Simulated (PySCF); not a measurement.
# Solver options tried on TeH

The same problem is solved with other solver options, one edit a run.

Computed with PySCF 2.14.0. Level: each script names its method and basis.

5 further runs of the same task are left out: 5 that didn't finish.

### Step 1. Where the work starts

TeH: 2 atoms, charge 0, spin multiplicity 2.

Bond lengths: Te1–H2 1.886 Å.

### Step 2. The run that the others are compared with

Input file input.py:

```python
from pyscf import gto, scf, mcscf

mol = gto.M(
    atom='Te 0 0 0; H 0 0 1.886',
    basis='ano-rcc-vdzp',
    charge=0,
    spin=1,
    verbose=3,
)
mf = scf.ROHF(mol)
mf = mf.sfx2c1e()
mf.kernel()
mc = mcscf.CASCI(mf, 5, 3)
mc.kernel()
mc.analyze()
mf.dip_moment()
print('orbital energies (hartree):', mf.mo_energy[..., max(0, mol.nelec[1]-3):mol.nelec[0]+3].round(4))
```

Started as:

```
OMP_NUM_THREADS=1 python input.py
```

The log of this run is left out.

Base result: E(SCF) = -6791.396309 Eh, E(CAS) − E(SCF) = -0.00146 Eh, μ = 0.01 D (of the SCF density).

The bond length is a typed value, not an optimised one.

### Step 3. Cycle limit 200

Variant 1 changes cycle limit: 50 → 200.

input.py: that of step 2 with these lines changed.

```diff
@@ -11,2 +11,3 @@
 mf = mf.sfx2c1e()
+mf.max_cycle = 200
 mf.kernel()
```

Started as:

```
OMP_NUM_THREADS=1 python input.py
```

What it wrote:

```text
converged SCF energy = -6791.39630943881
CASCI E = -6791.39776871001  E(CI) = -2.02688022804796  S^2 = 0.7500000
Dipole moment(X, Y, Z, Debye):  0.00000, -0.00000,  0.01092
orbital energies (hartree): [-0.7765 -0.4489 -0.3279 -0.1983  0.0614  0.2996  0.4056]
```

Wall time 3.7 s (1 thread of Intel Xeon 6975P-C, shared host).

Outcome: E(SCF) = -6791.396309 Eh (no change), E(CAS) − E(SCF) = -0.00146 Eh, μ = 0.01 D (of the SCF density).

### Step 4. Level shift 1 hartree

Variant 2 changes level shift: none → 1 hartree.

input.py: that of step 2 with these lines changed.

```diff
@@ -11,2 +11,3 @@
 mf = mf.sfx2c1e()
+mf.level_shift = 1.0
 mf.kernel()
```

Started as:

```
OMP_NUM_THREADS=1 python input.py
```

What it wrote:

```text
converged SCF energy = -6791.39630943873
CASCI E = -6791.39776866120  E(CI) = -2.02687894690007  S^2 = 0.7500000
Dipole moment(X, Y, Z, Debye): -0.00000, -0.00000,  0.01095
orbital energies (hartree): [-0.7765 -0.4489 -0.3279 -0.1983  0.0614  0.2996  0.4056]
```

It took 3.8 s on 1 thread of Intel Xeon 6975P-C, shared host.

This run: E(SCF) = -6791.396309 Eh (no change), E(CAS) − E(SCF) = -0.00146 Eh, μ = 0.01 D (of the SCF density).

### Step 5. Level shift 0.1 hartree

Variant 3 changes level shift: none → 0.1 hartree.

input.py: that of step 2 with these lines changed.

```diff
@@ -11,2 +11,3 @@
 mf = mf.sfx2c1e()
+mf.level_shift = 0.1
 mf.kernel()
```

Started as:

```
OMP_NUM_THREADS=1 python input.py
```

What it wrote:

```text
converged SCF energy = -6791.39630943882
CASCI E = -6791.39776870087  E(CI) = -2.02687959207196  S^2 = 0.7500000
Dipole moment(X, Y, Z, Debye):  0.00000, -0.00000,  0.01094
orbital energies (hartree): [-0.7765 -0.4489 -0.3279 -0.1983  0.0614  0.2996  0.4056]
```

It took 3.7 s on 1 thread of Intel Xeon 6975P-C, shared host.

Outcome: E(SCF) = -6791.396309 Eh (no change), E(CAS) − E(SCF) = -0.00146 Eh, μ = 0.01 D (of the SCF density).

### Step 6. Initial guess atom

Variant 4 changes initial guess: minao → atom.

input.py: that of step 2 with these lines changed.

```diff
@@ -11,2 +11,3 @@
 mf = mf.sfx2c1e()
+mf.init_guess = 'atom'
 mf.kernel()
```

Started as:

```
OMP_NUM_THREADS=1 python input.py
```

What it wrote:

```text
converged SCF energy = -6791.39630943882
CASCI E = -6791.39776870871  E(CI) = -2.02688022031634  S^2 = 0.7500000
Dipole moment(X, Y, Z, Debye):  0.00000, -0.00000,  0.01092
orbital energies (hartree): [-0.7765 -0.4489 -0.3279 -0.1983  0.0614  0.2996  0.4056]
```

Run time: 6 s. Hardware: 1 thread of Intel Xeon 6975P-C, shared host.

Result: E(SCF) = -6791.396309 Eh (no change), E(CAS) − E(SCF) = -0.00146 Eh, μ = 0.01 D (of the SCF density).

### Step 7. All runs together

```csv
run,E(SCF) (hartree),from base (eV),SCF dipole (D),after the SCF
base,-6791.396309,0,0.01,CASCI correlation -0.040 eV
cycle limit 200,-6791.396309,0.0000,0.01,CASCI correlation -0.040 eV
level shift 1 hartree,-6791.396309,0.0000,0.01,CASCI correlation -0.040 eV
level shift 0.1 hartree,-6791.396309,0.0000,0.01,CASCI correlation -0.040 eV
initial guess atom,-6791.396309,0.0000,0.01,CASCI correlation -0.040 eV
```

Wall time on 1 thread of Intel Xeon 6975P-C, shared host, start-up included: base 3.7 s; cycle limit 200 3.7 s; level shift 1 hartree 3.8 s; level shift 0.1 hartree 3.7 s; initial guess atom 6 s.

The SCF energy stays the same, to the digits that matter, with cycle limit 200 or level shift 1 hartree or level shift 0.1 hartree or initial guess atom.
